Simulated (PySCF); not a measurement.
# C₆H₈ClF: a tour of settings, part 2 of 3

PySCF 2.14.0. Atoms count from 0. The steps go on from the part before.

## (4) J couplings: PBE0/IGLO-II

The job: settings as JSON, then the geometry in Å.

```
{"job": {"kind": "j", "xc": "PBE0", "basis": "IGLO-II", "scf": {"level_shift": 0.2}}, "charge": 0, "multiplicity": 1}
C      2.422389     0.673579     0.132663
C      1.539194    -0.272069    -0.124431
C      0.346549    -0.573708     0.736762
C     -0.924715    -0.377388    -0.044113
C     -1.710124    -1.361713    -0.450896
C     -1.231457     1.056824    -0.348466
F     -2.200116     1.201962    -1.286412
Cl    -1.801986     1.880960     1.147957
H      2.344581     1.301017     1.005866
H      3.265503     0.856219    -0.511423
H      1.633054    -0.890784    -1.007394
H      0.396153    -1.610507     1.074945
H      0.345506     0.082350     1.609592
H     -1.477301    -2.389380    -0.233410
H     -2.605885    -1.176781    -1.018032
H     -0.348944     1.608365    -0.694621
```

With the program's defaults for keys left out, this is: PBE0/IGLO-II indirect spin-spin coupling, non-relativistic, gas phase.

What it wrote:

```text
final grid: 133576 points
cycle   1  E = -792.8626570779  dE =  9.873e-01  |g| = 7.159e-01  |ddm| = 3.138e+00
cycle   2  E = -792.8712464091  dE = -8.589e-03  |g| = 7.846e-01  |ddm| = 9.092e-01
cycle   3  E = -792.9684532507  dE = -9.721e-02  |g| = 1.375e-01  |ddm| = 3.417e-01
cycle   4  E = -792.9728127156  dE = -4.359e-03  |g| = 4.200e-02  |ddm| = 1.193e-01
cycle   5  E = -792.9730733028  dE = -2.606e-04  |g| = 7.190e-03  |ddm| = 3.292e-02
cycle   6  E = -792.9730850402  dE = -1.174e-05  |g| = 3.830e-03  |ddm| = 9.768e-03
cycle   7  E = -792.9730884067  dE = -3.367e-06  |g| = 1.035e-03  |ddm| = 3.483e-03
cycle   8  E = -792.9730886901  dE = -2.834e-07  |g| = 3.028e-04  |ddm| = 1.321e-03
cycle   9  E = -792.9730887296  dE = -3.954e-08  |g| = 1.081e-04  |ddm| = 5.630e-04
cycle  10  E = -792.9730887357  dE = -6.057e-09  |g| = 3.580e-05  |ddm| = 2.212e-04
cycle  11  E = -792.9730887366  dE = -9.277e-10  |g| = 1.699e-05  |ddm| = 9.433e-05
level shift removed, Fock matrix diagonalised once more
converged SCF energy = -792.9730887366

Indirect spin-spin couplings (Hz)
  i      j    bonds     total        FC       PSO       DSO        SD
  0 C    1 C    1     73.141    82.307    -9.321     0.155         -
  0 C    2 C    2      0.699     1.086    -0.360    -0.027         -
  0 C    3 C    3      3.536     3.504     0.056    -0.024         -
  0 C    4 C    4      0.189     0.185     0.067    -0.063         -
  0 C    8 H    1    144.224   143.420     0.134     0.670         -
  0 C    9 H    1    146.162   145.363     0.184     0.615         -
  0 C   10 H    2     -0.001     1.696    -1.180    -0.517         -
  0 C   11 H    3      6.322     6.450     0.236    -0.365         -
  0 C   12 H    3      6.635     6.962    -0.419     0.092         -
  0 C   14 H    5      0.230     0.250     0.236    -0.256         -
  0 C   15 H    5      0.231     0.141    -0.258     0.348         -
  1 C    2 C    1     38.348    39.316    -1.210     0.241         -
  1 C    3 C    2     -5.156    -4.964    -0.273     0.081         -
  1 C    4 C    3      2.946     2.899     0.070    -0.023         -
  1 C    5 C    3      1.213     1.205    -0.069     0.077         -
  1 C    6 F    4      0.208     0.168     0.168    -0.103    -0.025
  1 C    8 H    2     -3.696    -1.815    -1.407    -0.474         -
  1 C    9 H    2     -2.152    -0.354    -1.289    -0.509         -
  1 C   10 H    1    145.886   145.160    -0.192     0.918         -
  1 C   11 H    2     -8.334    -8.291    -0.001    -0.042         -
  1 C   12 H    2     -6.602    -6.312    -0.254    -0.036         -
  1 C   13 H    4     -2.005    -1.977     0.019    -0.047         -
  1 C   14 H    4     -2.050    -2.039     0.221    -0.232         -
  1 C   15 H    4     -0.530    -0.713    -0.293     0.477         -
  2 C    3 C    1     42.259    43.191    -1.228     0.296         -
  2 C    4 C    2      1.498     1.838    -0.325    -0.015         -
  2 C    5 C    2      7.766     7.805    -0.126     0.088         -
  2 C    6 F    3      1.003     0.758    -0.146    -0.255     0.645
  2 C    8 H    3      7.947     8.076    -0.199     0.070         -
  2 C    9 H    3     12.017    12.120     0.331    -0.434         -
  2 C   10 H    2      3.344     3.487    -0.004    -0.139         -
  2 C   11 H    1    122.825   121.279     0.531     1.016         -
  2 C   12 H    1    121.929   120.442     0.396     1.091         -
  2 C   13 H    3      6.615     6.722    -0.183     0.077         -
  2 C   14 H    3     10.024    10.115     0.327    -0.417         -
  2 C   15 H    3      1.594     1.543    -0.181     0.231         -
  3 C    4 C    1     78.915    87.820    -9.142     0.237         -
  3 C    5 C    1     52.668    54.246    -1.951     0.373         -
  3 C    6 F    2     14.112    15.718    -2.800     0.101     1.092
  3 C    8 H    4     -1.642    -1.618     0.039    -0.063         -
  3 C    9 H    4     -1.587    -1.582     0.196    -0.201         -
  3 C   10 H    3      2.309     2.231    -0.113     0.191         -
  3 C   11 H    2     -7.024    -6.771    -0.335     0.082         -
  3 C   12 H    2     -7.885    -7.911    -0.123     0.149         -
  3 C   13 H    2     -1.872    -0.086    -1.481    -0.305         -
  3 C   14 H    2     -4.357    -2.537    -1.539    -0.280         -
  3 C   15 H    2     -0.335    -0.228    -0.262     0.155         -
  4 C    5 C    2      0.367     0.242     0.105     0.021         -
  4 C    6 F    3      9.490    10.819    -1.407     0.085    -0.006
  4 C    8 H    5      0.206     0.223     0.221    -0.238         -
  4 C    9 H    5      0.364     0.380     0.211    -0.226         -
  4 C   10 H    4     -0.277    -0.277    -0.039     0.038         -
  4 C   11 H    3      5.924     6.231    -0.406     0.099         -
  4 C   12 H    3      5.858     5.952     0.259    -0.352         -
  4 C   13 H    1    148.644   147.891     0.015     0.739         -
  4 C   14 H    1    149.277   148.587    -0.098     0.788         -
  4 C   15 H    3      3.800     3.834     0.351    -0.384         -
  5 C    6 F    1   -328.843  -331.386    -9.573     1.054    11.062
  5 C   10 H    4     -0.242    -0.253    -0.052     0.063         -
  5 C   11 H    3      9.219     9.191     0.296    -0.269         -
  5 C   12 H    3      3.847     3.742    -0.241     0.346         -
  5 C   13 H    3     10.595    10.602     0.357    -0.364         -
  5 C   14 H    3      6.331     6.332    -0.119     0.118         -
  5 C   15 H    1    173.502   173.061    -1.078     1.519         -
  6 F    8 H    6     -0.215    -0.055     0.397    -0.612     0.054
  6 F   10 H    5      0.307     0.081     0.652    -0.351    -0.075
  6 F   11 H    4      4.357     4.628     0.957    -1.300     0.072
  6 F   12 H    4     -2.726    -1.947     0.301    -1.140     0.060
  6 F   13 H    4      3.820     3.842     1.288    -1.292    -0.018
  6 F   14 H    4      2.460     2.986    -2.017     1.474     0.017
  6 F   15 H    2     51.333    51.688     3.451    -0.516    -3.290
  8 H    9 H    2     -3.416    -3.461     3.433    -3.388         -
  8 H   10 H    3     15.197    15.809     2.586    -3.198         -
  8 H   11 H    4     -2.949    -2.817     0.917    -1.050         -
  8 H   12 H    4     -0.371    -0.518    -1.771     1.919         -
  9 H   10 H    3     10.129    10.598     0.141    -0.610         -
  9 H   11 H    4     -2.773    -2.621     1.411    -1.563         -
  9 H   12 H    4     -0.390    -0.229     1.349    -1.510         -
 10 H   11 H    3      4.256     4.287     0.315    -0.345         -
 10 H   12 H    3      9.659     9.810     2.471    -2.622         -
 10 H   15 H    5      0.163     0.070    -0.389     0.482         -
 11 H   12 H    2    -13.544   -13.627     1.844    -1.761         -
 11 H   13 H    4     -0.435    -0.543    -1.663     1.770         -
 11 H   15 H    4     -0.440    -0.402     1.414    -1.451         -
 12 H   13 H    4     -1.988    -1.886     1.025    -1.127         -
 12 H   14 H    4     -1.417    -1.270     1.444    -1.591         -
 12 H   15 H    4     -0.548    -0.652    -0.612     0.716         -
 13 H   14 H    2     -4.371    -4.465     3.226    -3.132         -
 13 H   15 H    4     -1.074    -0.939     1.511    -1.646         -
 14 H   15 H    4     -1.676    -1.523     1.319    -1.472         -
```

Run time: 99 s. Hardware: 1 thread of Arm Neoverse N1, shared host; peak memory 1 GiB.

A choice of the couplings up to four bonds, sorted by the number of bonds; isotopes 13C, 19F, 1H:

```csv
pair,bonds,J (Hz),Fermi contact (Hz),dihedral (°)
C5–F6,1,-328.8,-331.4,–
C5–H15,1,173.5,173.1,–
C4–H14,1,149.3,148.6,–
C4–H13,1,148.6,147.9,–
C0–H9,1,146.2,145.4,–
C1–H10,1,145.9,145.2,–
C0–H8,1,144.2,143.4,–
C2–H11,1,122.8,121.3,–
C2–H12,1,121.9,120.4,–
F6–H15,2,51.3,51.7,–
C3–F6,2,14.1,15.7,–
H11–H12,2,-13.5,-13.6,–
C1–H11,2,-8.3,-8.3,–
C3–H12,2,-7.9,-7.9,–
C2–C5,2,7.8,7.8,–
C3–H11,2,-7.0,-6.8,–
C1–H12,2,-6.6,-6.3,–
C1–C3,2,-5.2,-5.0,–
H8–H10,3,15.2,15.8,180
C2–H9,3,12.0,12.1,180
C5–H13,3,10.6,10.6,180
H9–H10,3,10.1,10.6,-1
C2–H14,3,10.0,10.1,-179
H10–H12,3,9.7,9.8,179
C4–F6,3,9.5,10.8,-13
C5–H11,3,9.2,9.2,169
C2–H8,3,7.9,8.1,1
F6–H11,4,4.4,4.6,–
F6–H13,4,3.8,3.8,–
H8–H11,4,-2.9,-2.8,–
H9–H11,4,-2.8,-2.6,–
F6–H12,4,-2.7,-1.9,–
F6–H14,4,2.5,3.0,–
C1–H14,4,-2.0,-2.0,–
C1–H13,4,-2.0,-2.0,–
H12–H13,4,-2.0,-1.9,–
```

The spin-dipole term was solved for some atoms only; pairs without it lack that part.

The response was solved for the nuclei of C, F, H alone, so couplings that need other nuclei can be missing.

Quadrupole couplings from the field gradients of the same density:

```csv
atom,isotope,eQq/h (MHz),η
Cl7,35Cl,-72.2,0.08
```

Joined with the shifts from before (WP04/IGLO-II, unscaled), the couplings predict the line list below for 600 MHz. Couplings to quadrupolar nuclei are left out.

¹H NMR δ 6.69 (dt, J = 51.3, 1.4 Hz, 1H), 5.68 (dtd, J = 15.2, 9.9, 4.3 Hz, 1H), 5.51 (ddt, J = 4.4, 2.5, 1.5 Hz, 1H), 5.19 (dt, J = 15.2, 3.2 Hz, 1H), 5.17 (m, 1H), 5.05 (dt, J = 10.1, 3.1 Hz, 1H), 3.10 (m, 1H), 2.98 (m, 1H).

## (5) NMR shieldings: wB97X-D/pcSseg-0

The job, as its differences from that of step 4:

```diff
@@ -1,2 +1,2 @@
-{"job": {"kind": "j", "xc": "PBE0", "basis": "IGLO-II", "scf": {"level_shift": 0.2}}, "charge": 0, "multiplicity": 1}
+{"job": {"kind": "nmr", "xc": "wB97X-D", "basis": "pcSseg-0", "pop": false, "scf": {"conv": 1e-06}, "grid": 4}, "charge": 0, "multiplicity": 1}
 C      2.422389     0.673579     0.132663
```

Method: GIAO wB97X-D/pcSseg-0 NMR shielding, non-relativistic, gas phase.

What it wrote:

```text
final grid: 354840 points
cycle   1  E = -791.9737305556  dE =  1.164e+00  |g| = 6.385e-01  |ddm| = 3.971e+00
cycle   2  E = -791.9715315467  dE =  2.199e-03  |g| = 7.526e-01  |ddm| = 1.549e+00
cycle   3  E = -792.0780113603  dE = -1.065e-01  |g| = 4.802e-02  |ddm| = 7.210e-01
cycle   4  E = -792.0784329490  dE = -4.216e-04  |g| = 3.273e-02  |ddm| = 9.493e-02
cycle   5  E = -792.0786743694  dE = -2.414e-04  |g| = 3.878e-03  |ddm| = 3.865e-02
cycle   6  E = -792.0786784751  dE = -4.106e-06  |g| = 2.203e-03  |ddm| = 6.990e-03
cycle   7  E = -792.0786796248  dE = -1.150e-06  |g| = 3.884e-04  |ddm| = 2.963e-03
cycle   8  E = -792.0786796748  dE = -4.999e-08  |g| = 1.468e-04  |ddm| = 7.383e-04
converged SCF energy = -792.0786796748

GIAO shielding tensors (ppm)
atom      isotropic    diamagn.    paramagn.     s11        s22        s33       span
  0 C       63.091     256.369    -193.278    -56.429     77.609    168.093    224.521
  1 C       47.278     259.822    -212.544    -77.542     53.371    166.003    243.545
  2 C      151.486     244.292     -92.805    134.106    151.923    168.430     34.324
  3 C       41.300     264.585    -223.285    -80.810     51.581    153.128    233.938
  4 C       66.260     254.460    -188.199    -43.153     69.233    172.702    215.855
  5 C       79.176     250.385    -171.209     35.158     80.783    121.588     86.430
  6 F      362.803     467.931    -105.128    290.159    334.666    463.584    173.425
  7 Cl     729.482    1145.167    -415.685    467.770    673.401   1047.273    579.503
  8 H       27.447      30.520      -3.072     23.801     27.181     31.360      7.559
  9 H       27.712      28.558      -0.846     24.658     27.287     31.191      6.533
 10 H       27.451      31.139      -3.689     24.952     27.281     30.120      5.169
 11 H       30.107      32.163      -2.056     25.867     29.417     35.036      9.169
 12 H       30.242      31.139      -0.897     26.566     31.213     32.946      6.379
 13 H       27.412      31.020      -3.608     24.483     26.592     31.162      6.678
 14 H       27.328      30.386      -3.058     24.729     25.537     31.719      6.990
 15 H       26.529      29.256      -2.727     22.874     26.313     30.401      7.526
```

Run time: 35 s. Hardware: 1 thread of Arm Neoverse N1, shared host; peak memory 0.74 GiB.

In short: δ C3 155.5, C1 149.6, C0 133.8, C4 130.6, H15 6.86, H14 6.06 ppm.

[end of part 2 of 3]
